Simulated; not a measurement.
# TaGe2: what a guessed cell relaxes into, part 3 of 4

The task: take a trial cell of TaGe2 to zero force and stress.

DFT PBE, scalar-relativistic, plane waves, PAW. Earlier steps stand in the parts before.

**4. Relaxation on the finer mesh**

The end of the coarse run is made exact in the group found at a tolerance of 0.06 Å and reduced to its primitive cell.

The input, input.yaml:

```yaml
crystal:
  lattice:
    - [4.7007112163, 0.0, 0.0]
    - [-2.3503556081, 4.0709353291, 0.0]
    - [0.0, 0.0, 2.7194323978]
  atoms:
    - { symbol: Ta, position: [0.0, 0.0, 0.0] }
    - { symbol: Ge, position: [0.3333333333, 0.6666666667, 0.3925354008] }
    - { symbol: Ge, position: [0.6666666667, 0.3333333333, 0.6074645992] }
basis:
  ecutwfc: 420
kpoints:
  mp_grid: { grid: [12, 12, 16] }
hamiltonian:
  xc: pbe
scf:
  occupations: { method: gaussian, width: 0.1 }
output:
  forces: true
  stress: true
  eigenvalues: true
  write_density: true
  write_potential: true
  elf: true
  volumetric_format: npy
relax:
  adjacent_minimum: "off"
  f_tol: 0.01
  max_steps: 80
  cell: { stress_tol: 0.05 }
```

Command:

```console
> dft run input.yaml --threads 1 --pin off --max-ram 2560MiB --backend cpu --events-out ev --progress --plain --runs-dir out
```

The log of the run:

```text
Warning: RAYON_NUM_THREADS=1 ignored (pool sized by the plan → 1); use --threads N
Engine: dft, x86_64-unknown-linux-gnu
Pseudopotentials: kind: paw
Pseudopotential: Ta, paw, valence charge 13, recommended cutoff 420 eV (normal), Ta.paw
Pseudopotential: Ge, paw, valence charge 14, recommended cutoff 420 eV (normal), Ge.paw
Functional definition: PBE
  parameter kappa = 0.804
  parameter beta = 0.06672455060314922
  exchange = pbe_x(kappa = kappa, mu = beta*pi^2/3)
  correlation = pbe_c(beta = beta)
Crystal: 3 atoms, lattice volume = 52.040 Å³
Basis set: ecut = 420 eV, 1023 PW (Γ), exchange–correlation on 64×64×40 points (8 copies of the dense FFT grid, shifted against one another)
Bands: 25, of which v1, the nominal top of the filled ones, is band 21 counted from 1 (20 counted from 0)
Symmetry: 12 space group operations
Space group: P-3m1 (ITA 164), of the structure as read, at distance tolerance 3.7e-5 Å
k-points: 255 of 2304
Non-local potential: Ta, projectors of the file, l = 0: 3, l = 1: 2, l = 2: 2, l = 3: 1
Non-local potential: Ge, projectors of the file, l = 0: 2, l = 1: 2, l = 2: 3, l = 3: 1
PAW form: soft (Blöchl's): semilocal exchange-correlation on the pseudo side does not see the compensation charge
PAW one-centre angular grid: Ta, 590 points (default); XC on 64 Gauss nodes
PAW one-centre angular grid: Ge, 590 points (default); XC on 64 Gauss nodes
Initial density: superposition of atomic densities (neutral atoms: chi_scale 0, normalization atom), corrected by the library's trained network
Initial wavefunctions: pseudopotential atomic-orbital guess
Functional: x = pbe(κ = 0.804, μ = 0.2195149727645171), c = pbe(β = 0.06672455060314922)
SCF iter   1: F=—  HF=-18521.518050 eV  |F-HF|=—  |Δ(HF+E_count)|=         —  Δρ=4.75e-3  dr2=1.81e-2  ethr=1.77e-3  ⟨swp⟩=5.4  Hψ=28310  notcnv=0
preconditioner: auto → none  [metal: Δε(μ)=0.000 eV  Ē_g=19.100 eV  σ=0.100 eV  W_gap=0.00  n_scr=8 (ndim 8)  ℏωp=29.6 eV  f_vac=0.000  D(μ)=1.23/eV (n_scr^D=6)  sad-step TF]
SCF iter   2: F=—  HF=-18521.516421 eV  |F-HF|=—  |Δ(HF+E_count)|=   1.63e-3  Δρ=3.16e-3  dr2=9.53e-3  ethr=4.42e-5  ⟨swp⟩=1.1  Hψ=8470  notcnv=0
SCF iter   3: F=—  HF=-18521.514578 eV  |F-HF|=—  |Δ(HF+E_count)|=   1.84e-3  Δρ=4.53e-4  dr2=1.13e-4  ethr=2.32e-5  ⟨swp⟩=2.0  Hψ=7456  notcnv=0  defer=1
SCF iter   4: F=—  HF=-18521.514552 eV  |F-HF|=—  |Δ(HF+E_count)|=   2.57e-5  Δρ=1.49e-4  dr2=5.89e-6  ethr=2.77e-7  ⟨swp⟩=2.0  Hψ=11101  notcnv=0  defer=2
SCF iter   5: F=—  HF=-18521.514584 eV  |F-HF|=—  |Δ(HF+E_count)|=   3.16e-5  Δρ=3.33e-5  dr2=4.66e-7  ethr=1.44e-8  ⟨swp⟩=2.0  Hψ=10536  notcnv=0  defer=1
SCF iter   6: F=-18521.514583 eV  HF=-18521.514583 eV  |F-HF|=8.17e-9  |Δ(HF+E_count)|=   1.82e-7  Δρ=7.28e-6  dr2=1.74e-8  ethr=2.44e-10  ⟨swp⟩=9.4  Hψ=43519  notcnv=0
SCF 1 converged in 6 iterations: F = -18521.514583 eV  dr2 = 1.74e-8
relax step   1: F+E_penalty+E_count = -18521.51458348 eV  Δ(F+E_penalty+E_count) = +0.000e0 eV  max|allowed force component| = 3.848e-2 eV/Å  Δτ_max = 0.0000 Å  P = -0.283 GPa  Ω = 52.040 Å³  (6 SCF iters, dr2 threshold 1.00e-7 eV, accepted)
Crystal: 3 atoms, lattice volume = 51.514 Å³
Basis set: ecut = 420 eV, 999 PW (Γ), exchange–correlation on 64×64×40 points (8 copies of the dense FFT grid, shifted against one another)
Initial density: handed on by an earlier stage of this run
Initial wavefunctions: those handed on with the density
iter 1 solved again at ethr=6.27e-6 eV; its pass at ethr=3.10e-3 eV (dr2=2.57e-3 eV) is discarded
SCF iter   1: F=—  HF=-18521.518489 eV  |F-HF|=—  |Δ(HF+E_count)|=         —  Δρ=2.19e-3  dr2=2.41e-3  ethr=6.27e-6  ⟨swp⟩=2.4  Hψ=35773  notcnv=0
preconditioner: auto → none  [metal: Δε(μ)=0.002 eV  Ē_g=19.169 eV  σ=0.100 eV  W_gap=0.01  n_scr=8 (ndim 8)  ℏωp=29.7 eV  f_vac=0.000  D(μ)=1.31/eV (n_scr^D=6)]
SCF iter   2: F=—  HF=-18521.517718 eV  |F-HF|=—  |Δ(HF+E_count)|=   7.70e-4  Δρ=7.54e-4  dr2=1.79e-4  ethr=5.87e-6  ⟨swp⟩=2.3  Hψ=8810  notcnv=0
SCF iter   3: F=—  HF=-18521.517721 eV  |F-HF|=—  |Δ(HF+E_count)|=   2.87e-6  Δρ=1.84e-4  dr2=6.08e-6  ethr=4.37e-7  ⟨swp⟩=2.2  Hψ=9885  notcnv=0
SCF iter   4: F=—  HF=-18521.517722 eV  |F-HF|=—  |Δ(HF+E_count)|=   1.30e-6  Δρ=3.79e-5  dr2=3.01e-7  ethr=1.48e-8  ⟨swp⟩=2.4  Hψ=10610  notcnv=0
iter 5 did not close the SCF: its close was put off for the readings that it lacked (scf_convergence_deferred on its scf_iter line)
SCF iter   5: F=-18521.517722 eV  HF=-18521.517722 eV  |F-HF|=2.42e-8  |Δ(HF+E_count)|=   4.44e-8  Δρ=8.36e-6  dr2=1.85e-8  ethr=7.34e-10  ⟨swp⟩=2.0  Hψ=10629  notcnv=0
SCF iter   6: F=-18521.517722 eV  HF=-18521.517722 eV  |F-HF|=5.82e-11  |Δ(HF+E_count)|=   4.47e-9  Δρ=1.80e-6  dr2=5.72e-10  ethr=4.52e-11  ⟨swp⟩=5.0  Hψ=35984  notcnv=0
SCF 2 converged in 6 iterations: F = -18521.517722 eV  dr2 = 5.72e-10
relax step   2: F+E_penalty+E_count = -18521.51772232 eV  Δ(F+E_penalty+E_count) = -3.139e-3 eV  max|allowed force component| = 4.998e-3 eV/Å  Δτ_max = 0.0158 Å  P = +0.542 GPa  Ω = 51.514 Å³  energy of the carried Pulay correction = +1.495e-4 eV  (6 SCF iters, dr2 threshold 3.00e-7 eV, accepted)
Crystal: 3 atoms, lattice volume = 51.854 Å³
iter 1 solved again at ethr=1.21e-6 eV; its pass at ethr=3.10e-3 eV (dr2=4.96e-4 eV) is discarded
SCF iter   1: F=—  HF=-18521.520485 eV  |F-HF|=—  |Δ(HF+E_count)|=         —  Δρ=8.91e-4  dr2=4.81e-4  ethr=1.21e-6  ⟨swp⟩=1.8  Hψ=31334  notcnv=0
preconditioner: auto → none  [metal: Δε(μ)=0.011 eV  Ē_g=19.164 eV  σ=0.100 eV  W_gap=0.06  n_scr=8 (ndim 8)  ℏωp=29.6 eV  f_vac=0.000  D(μ)=1.30/eV (n_scr^D=6)]
SCF iter   2: F=—  HF=-18521.520345 eV  |F-HF|=—  |Δ(HF+E_count)|=   1.40e-4  Δρ=2.85e-4  dr2=3.47e-5  ethr=1.17e-6  ⟨swp⟩=2.1  Hψ=7897  notcnv=0
SCF iter   3: F=—  HF=-18521.520370 eV  |F-HF|=—  |Δ(HF+E_count)|=   2.46e-5  Δρ=6.11e-5  dr2=9.14e-7  ethr=8.46e-8  ⟨swp⟩=2.9  Hψ=11112  notcnv=0
iter 4 did not close the SCF: its close was put off for the readings that it lacked (scf_convergence_deferred on its scf_iter line)
SCF iter   4: F=-18521.520370 eV  HF=-18521.520370 eV  |F-HF|=3.01e-8  |Δ(HF+E_count)|=   5.91e-8  Δρ=2.12e-5  dr2=1.06e-7  ethr=2.23e-9  ⟨swp⟩=2.0  Hψ=10600  notcnv=0
iter 5 did not close the SCF: its close was put off for the readings that it lacked (scf_convergence_deferred on its scf_iter line)
SCF iter   5: F=-18521.520370 eV  HF=-18521.520370 eV  |F-HF|=1.71e-9  |Δ(HF+E_count)|=   1.77e-8  Δρ=3.71e-6  dr2=2.83e-9  ethr=2.58e-10  ⟨swp⟩=2.0  Hψ=10611  notcnv=0
SCF iter   6: F=-18521.520370 eV  HF=-18521.520370 eV  |F-HF|=7.28e-12  |Δ(HF+E_count)|=   2.27e-9  Δρ=6.45e-7  dr2=7.34e-11  ethr=6.90e-12  ⟨swp⟩=4.5  Hψ=32565  notcnv=0
SCF 3 converged in 6 iterations: F = -18521.520370 eV  dr2 = 7.34e-11
relax step   3: F+E_penalty+E_count = -18521.52036970 eV  Δ(F+E_penalty+E_count) = -2.647e-3 eV  max|allowed force component| = 1.343e-2 eV/Å  Δτ_max = 0.0015 Å  P = -0.171 GPa  Ω = 51.854 Å³  energy of the carried Pulay correction = +5.264e-5 eV  (6 SCF iters, dr2 threshold 3.00e-7 eV, accepted)
[... from here on, the SCF cycles and remarks between the steps are left out ...]
relax step   4: F+E_penalty+E_count = -18521.52061429 eV  Δ(F+E_penalty+E_count) = -2.446e-4 eV  max|allowed force component| = 1.507e-2 eV/Å  Δτ_max = 0.0052 Å  P = -0.017 GPa  Ω = 51.789 Å³  energy of the carried Pulay correction = +7.097e-5 eV  (6 SCF iters, dr2 threshold 3.00e-7 eV, accepted)
relax step   5: F+E_penalty+E_count = -18521.52117272 eV  Δ(F+E_penalty+E_count) = -5.584e-4 eV  max|allowed force component| = 9.952e-3 eV/Å  Δτ_max = 0.0226 Å  P = -0.150 GPa  Ω = 51.805 Å³  energy of the carried Pulay correction = +6.657e-5 eV  (6 SCF iters, dr2 threshold 1.42e-8 eV, accepted)
relax step   6: F+E_penalty+E_count = -18521.52260641 eV  Δ(F+E_penalty+E_count) = -1.434e-3 eV  max|allowed force component| = 7.517e-3 eV/Å  Δτ_max = 0.0770 Å  P = +0.034 GPa  Ω = 51.652 Å³  energy of the carried Pulay correction = +1.099e-4 eV  (6 SCF iters, dr2 threshold 1.84e-7 eV, accepted)
relax step   7: F+E_penalty+E_count = -18521.52351820 eV  Δ(F+E_penalty+E_count) = -9.118e-4 eV  max|allowed force component| = 3.961e-3 eV/Å  Δτ_max = 0.1094 Å  P = +0.258 GPa  Ω = 51.520 Å³  energy of the carried Pulay correction = +1.477e-4 eV  (6 SCF iters, dr2 threshold 2.96e-8 eV, accepted)
relax step   8: F+E_penalty+E_count = -18521.52378705 eV  Δ(F+E_penalty+E_count) = -2.688e-4 eV  max|allowed force component| = 1.840e-3 eV/Å  Δτ_max = 0.0240 Å  P = +0.122 GPa  Ω = 51.557 Å³  energy of the carried Pulay correction = +1.371e-4 eV  (6 SCF iters, dr2 threshold 3.00e-7 eV, accepted)
relax step   9: F+E_penalty+E_count = -18521.52382817 eV  Δ(F+E_penalty+E_count) = -4.112e-5 eV  max|allowed force component| = 1.065e-4 eV/Å  Δτ_max = 0.0345 Å  P = -0.055 GPa  Ω = 51.631 Å³  energy of the carried Pulay correction = +1.161e-4 eV  (6 SCF iters, dr2 threshold 1.36e-7 eV, accepted)
relax step  10: F+E_penalty+E_count = -18521.52385818 eV  Δ(F+E_penalty+E_count) = -3.001e-5 eV  max|allowed force component| = 1.617e-4 eV/Å  Δτ_max = 0.0061 Å  P = +0.032 GPa  Ω = 51.584 Å³  energy of the carried Pulay correction = +1.293e-4 eV  (6 SCF iters, accepted)
relax step  11: F+E_penalty+E_count = -18521.52385912 eV  Δ(F+E_penalty+E_count) = -9.403e-7 eV  max|allowed force component| = 9.337e-6 eV/Å  Δτ_max = 0.0041 Å  P = -0.005 GPa  Ω = 51.603 Å³  energy of the carried Pulay correction = +1.241e-4 eV  (6 SCF iters, accepted)
Initial wavefunctions: pseudopotential atomic-orbital guess (no wavefunctions were taken with the density)
iter 1 solved again at ethr=1.43e-8 eV; its pass at ethr=3.10e-3 eV (dr2=5.87e-6 eV) is discarded
SCF iter   1: F=—  HF=-18521.523711 eV  |F-HF|=—  |Δ(HF+E_count)|=         —  Δρ=1.03e-5  dr2=7.12e-9  ethr=1.43e-8  ⟨swp⟩=4.0  Hψ=44644  notcnv=0
SCF iter   2: F=—  HF=-18521.523738 eV  |F-HF|=—  |Δ(HF+E_count)|=   2.75e-5  Δρ=6.03e-6  dr2=4.38e-9  ethr=1.74e-11  ⟨swp⟩=2.2  Hψ=11502  notcnv=0
SCF iter   3: F=—  HF=-18521.523738 eV  |F-HF|=—  |Δ(HF+E_count)|=   3.61e-9  Δρ=1.59e-6  dr2=3.26e-10  ethr=1.07e-11  ⟨swp⟩=2.1  Hψ=10431  notcnv=0
iter 4 did not close the SCF: its close was put off for the readings that it lacked (scf_convergence_deferred on its scf_iter line)
SCF iter   4: F=-18521.523738 eV  HF=-18521.523738 eV  |F-HF|=0.00e0  |Δ(HF+E_count)|=  2.91e-10  Δρ=2.27e-7  dr2=9.49e-12  ethr=1.00e-12  ⟨swp⟩=2.0  Hψ=10709  notcnv=0
iter 5 did not close the SCF: its close was put off for the readings that it lacked (scf_convergence_deferred on its scf_iter line)
SCF iter   5: F=-18521.523738 eV  HF=-18521.523738 eV  |F-HF|=3.64e-12  |Δ(HF+E_count)|=  3.64e-12  Δρ=4.78e-8  dr2=5.23e-13  ethr=1.00e-12  ⟨swp⟩=1.0  Hψ=6375  notcnv=0
iter 6 did not close the SCF: its close was put off for the readings that it lacked (scf_convergence_deferred on its scf_iter line)
SCF iter   6: F=-18521.523738 eV  HF=-18521.523738 eV  |F-HF|=7.28e-12  |Δ(HF+E_count)|=    0.00e0  Δρ=5.81e-9  dr2=1.77e-14  ethr=1.00e-12  ⟨swp⟩=1.0  Hψ=6375  notcnv=0
iter 7 did not close the SCF: its close was put off for the readings that it lacked (scf_convergence_deferred on its scf_iter line)
SCF iter   7: F=-18521.523738 eV  HF=-18521.523738 eV  |F-HF|=0.00e0  |Δ(HF+E_count)|=    0.00e0  Δρ=9.12e-10  dr2=2.59e-16  ethr=1.00e-12  ⟨swp⟩=1.0  Hψ=6375  notcnv=0
SCF iter   8: F=-18521.523738 eV  HF=-18521.523738 eV  |F-HF|=7.28e-12  |Δ(HF+E_count)|=  3.64e-12  Δρ=2.25e-10  dr2=8.32e-18  ethr=1.00e-12  ⟨swp⟩=2.0  Hψ=14891  notcnv=0
SCF 12 converged in 8 iterations: F = -18521.523738 eV  dr2 = 8.32e-18
relax step  12: F+E_penalty+E_count = -18521.52373799 eV  Δ(F+E_penalty+E_count) = +1.211e-4 eV  max|allowed force component| = 9.283e-6 eV/Å  Δτ_max = 0.0000 Å  P = -0.006 GPa  Ω = 51.603 Å³  stress off target by 1.01e-2 GPa  SCF on the basis re-selected at this cell (its energy is not comparable with the rows above)  (8 SCF iters)
basis re-selected at this cell: Δ(F+E_penalty+E_count) = +1.211e-4 eV, ΔP = -0.000 GPa vs the last step (what re-selecting the basis moved, of the pressure what is left beyond the Pulay correction that the steps carried, after the strain that the cell walked since its last selection, with what the two solves' SCF thresholds leave and, on support functions, any second-order correction that the steps lacked; it is no measure of the basis error at this ecutwfc). This SCF's stress stands 1.01e-2 GPa from its target on what of the cell is left free (relax.cell.stress_tol is 5.00e-2 GPa) and its largest allowed force component is 9.28e-6 eV/Å (relax.f_tol is 1.00e-2 eV/Å): within both
SCF converged after 8 iterations
Free energy (F): -18521.523738 eV
Harris-Foulkes:  -18521.523738 eV  (|F-HF|=7.28e-12)
Internal energy: -18521.516383 eV  (E = F + TS)
E sigma→0 (E₀):  -18521.520060 eV
Entropy (-TS):   -0.007355 eV (-2.452 meV/atom)
Fermi energy:    15.418399 eV
--- Per-component energies (eV) ---
  E_band       = -272.590285
  E_kinetic    = 589.148510
  E_local      = -4652.946011  (includes V_loc(G=0)·N_el)
  E_nonlocal   = 849.409212
  E_hartree    = 2005.046329
  E_xc         = -370.539306
  E_vxc        = -334.558145  (∫ρ·V_xc dr)
  E_paw        = -12433.676162  (= ΣΔE_a)
  E_vpaw       = -733.737320  (= ΣTr[D̂ρ^β])
  E_aug_tail   = 0.000811  (compensation charges beyond the density's cutoff)
  E_ewald      = -4507.959766
  E_smearing   = -0.007355  (= −TS)
  E_closure    = 0.000000  (closes the sum)
  Σ components = -18521.523738   (vs F -18521.523738, Δ=0.00e0)
--- Forces (eV/Å), atoms counted from 1 ---
  atom   1  Ta    -0.00000000    -0.00000000     0.00000000
  atom   2  Ge     0.00000000    -0.00000000     0.00000928
  atom   3  Ge    -0.00000000     0.00000000    -0.00000928
  max |Σ_I F_I| component: 6.31e-30 eV/Å
--- Stress (GPa, compression-positive) ---
       -0.003368       0.000000       0.000000
        0.000000      -0.003368       0.000000
        0.000000       0.000000      -0.010101
  P = ⅓ Tr σ = -0.0056 GPa (-0.056 kbar)
--- Band table (eV; the first three rows and the last of 255) ---
  k-point 0: bands = ["-52.9701", "-19.5411", "-19.5411", "-18.7844", "-9.5383", "-9.4560", "-9.3946", "-9.3946", "-9.3577", "-9.3577", "-9.3314", "-9.3314", "-9.3134", "-9.3134", "2.0540", "8.7124", "10.1182", "10.1182", "11.9071", "14.6100", "14.6100", "18.7907", "18.7907", "18.9764", "19.4362"]
  k-point 1: bands = ["-52.9666", "-19.5356", "-19.5356", "-18.8348", "-9.5308", "-9.4479", "-9.3942", "-9.3942", "-9.3611", "-9.3611", "-9.3313", "-9.3313", "-9.3159", "-9.3159", "2.1378", "8.7875", "10.1963", "10.1963", "12.1123", "14.5222", "14.5222", "18.7999", "18.7999", "18.8027", "19.4009"]
  k-point 2: bands = ["-52.9567", "-19.5198", "-19.5198", "-18.9764", "-9.5096", "-9.4247", "-9.3935", "-9.3935", "-9.3705", "-9.3705", "-9.3311", "-9.3311", "-9.3228", "-9.3228", "2.3874", "9.0132", "10.4295", "10.4295", "12.6911", "14.2644", "14.2644", "17.8683", "18.8706", "18.8706", "19.2760"]
  k-point 254: bands = ["-52.8779", "-20.0052", "-19.3972", "-19.3972", "-9.4565", "-9.4423", "-9.4126", "-9.4126", "-9.3835", "-9.3835", "-9.3730", "-9.2635", "-9.2635", "-9.2625", "7.6477", "7.6477", "10.8738", "10.8738", "12.4129", "14.5863", "14.7811", "14.7811", "16.9892", "16.9892", "20.7889"]
--- Relaxed structure (11 steps of the walk, 11 accepted, 1 SCFs on fresh bases) ---
  F+E_penalty+E_count = -18521.52373799 eV   max|allowed force component| = 9.283e-6 eV/Å   (the final SCF, on the basis selected at the relaxed cell)
  cell:  # Å, volume = 51.6027 Å³
    - [4.681730883951596, -2.875089483961055e-11, -7.274670010742743e-33]
    - [-2.340865441950899, 4.0544978791986335, -1.7922832798489598e-32]
    - [-4.208506415477232e-33, -1.440244417741097e-32, 2.7184950302486266]
  atoms:
    - { symbol: Ta, position: [4.310319480032102e-35, 3.2065174519399693e-34, 2.635549485807631e-82] }
    - { symbol: Ge, position: [0.3333333333333333, 0.6666666666666667, 0.4999219652608107] }
    - { symbol: Ge, position: [0.6666666666666665, 0.3333333333333333, 0.5000780347391892] }
```

Wall time 69 s (1 thread of AMD EPYC 9R45 (Zen 5), shared host); peak memory 0.59 GiB.

Relaxation path:

| step | E - E(step 1) (eV/cell) | largest force component (eV/Å) | pressure (GPa) | volume (Å³) |
| --- | --- | --- | --- | --- |
| 1 | 0.0000 | 0.0385 | -0.28 | 52.04 |
| 2 | -0.0031 | 0.0050 | 0.54 | 51.51 |
| 3 | -0.0058 | 0.0134 | -0.17 | 51.85 |
| 4 | -0.0060 | 0.0151 | -0.02 | 51.79 |
| 5 | -0.0066 | 0.0100 | -0.15 | 51.80 |
| 6 | -0.0080 | 0.0075 | 0.03 | 51.65 |
| 7 | -0.0089 | 0.0040 | 0.26 | 51.52 |
| 8 | -0.0092 | 0.0018 | 0.12 | 51.56 |
| 9 | -0.0092 | 0.0001 | -0.05 | 51.63 |
| 10 | -0.0093 | 0.0002 | 0.03 | 51.58 |
| 11 | -0.0093 | 0.0000 | -0.01 | 51.60 |
| 12 | -0.0092 | 0.0000 | -0.01 | 51.60 |

Step 1 is the start. Step 12 repeats the geometry before it on a plane-wave basis chosen anew for that cell, so its energy need not be comparable with the rows above.

|  | before | after | change |
| --- | --- | --- | --- |
| a (Å) | 4.701 | 4.682 | -0.4 % |
| b (Å) | 4.701 | 4.682 | -0.4 % |
| c (Å) | 2.719 | 2.718 | 0.0 % |
| volume (Å³/atom) | 17.35 | 17.20 | -0.8 % |
| shortest distance (Å) | 2.719 | 2.703 | -0.6 % |
| space group (0.01 Å) | P-3m1 | P6/mmm | changed |

Density in a lattice plane of the grid's cell (edges 4.68 and 4.68 Å, at 0.500 of the third edge), which holds Ge.

Values in e/Å³, 12 rows by 12 columns:
```
 0.36  0.28  0.23  0.24  0.28  0.38  0.38  0.31  0.22  0.23  0.28  0.36
 0.25  0.23  0.26  0.41  0.77  1.36  0.81  0.40  0.25  0.23  0.25  0.28
 0.21  0.24  0.41  1.38 10.67 10.77  1.37  0.41  0.23  0.22  0.23  0.23
 0.20  0.28  0.77 10.67 56.56 10.67  0.77  0.28  0.19  0.23  0.25  0.22
 0.26  0.38  1.36 10.77 10.67  1.37  0.38  0.26  0.28  0.41  0.40  0.31
 0.27  0.38  0.81  1.37  0.77  0.38  0.27  0.38  0.77  1.37  0.81  0.38
 0.26  0.31  0.40  0.41  0.28  0.26  0.38  1.37 10.67 10.77  1.36  0.38
 0.20  0.22  0.25  0.23  0.19  0.28  0.77 10.67 56.56 10.67  0.77  0.28
 0.21  0.23  0.23  0.22  0.23  0.41  1.37 10.77 10.67  1.38  0.41  0.24
 0.25  0.28  0.25  0.23  0.25  0.40  0.81  1.36  0.77  0.41  0.26  0.23
 0.36  0.36  0.28  0.23  0.22  0.31  0.38  0.38  0.28  0.24  0.23  0.28
 0.44  0.36  0.25  0.21  0.20  0.26  0.27  0.26  0.20  0.21  0.25  0.36
```
Columns run along the first of these edges and rows up along the second, over one cell in 12 and 12 even steps from the bottom left corner. Atoms in the plane (fractional): Ge at (0.33, 0.67), Ge at (0.67, 0.33).

ELF in the same plane.

Ten even steps from ' ' (0.01) to '@' (0.57):
```
####******##%%%%####********####%%%%##******####
##****####%%@@%%##********##%%@@@@%%##******####
****##%%@@@@%%##**++++++**##%%@@@@%%##**********
**##%%@@@@%%##**==::::--++##%%@@@@%%##**********
####@@@@%%##++::      ::++##%%@@@@##############
####%%%%##++..        ::++##%%%%####%%%%@@%%%%##
######****--        ..==**########%%@@@@@@@@%%##
********++::      ..--********####%%%%%%%%%%%%##
********++--....::==************##############**
**********++++++******************++++++********
****##############************==::....--++******
**##%%%%%%%%%%%%####********--..      ::++******
####%%@@@@@@@@%%########**==..        --****####
####%%%%@@%%%%####%%%%##++::        ..++##%%%%##
################@@@@%%##++::      ::++##%%@@@@##
************##%%@@@@%%##++--::::==**##%%@@@@%%##
************##%%@@@@%%##**++++++**##%%@@@@%%##**
######******##%%@@@@%%##********##%%@@%%####****
######******##%%%%####********####%%%%##******##
######******######**************######******####
```
Columns run along the first of these edges and rows up along the second, over one cell in 24 and 20 even steps from the bottom left corner. Atoms in the plane (fractional): Ge at (0.33, 0.67), Ge at (0.67, 0.33).

Both are smooth fields of the valence electrons: close to the nuclei they are not physical.

Maxima of ELF outside the ion cores: 0.57 beside Ge, off the lines to its neighbours, 1.4 Å from Ge; 0.47 on the Ge–Ge line, 1.4 Å from Ge.

(Part 3 of 4 ends here.)
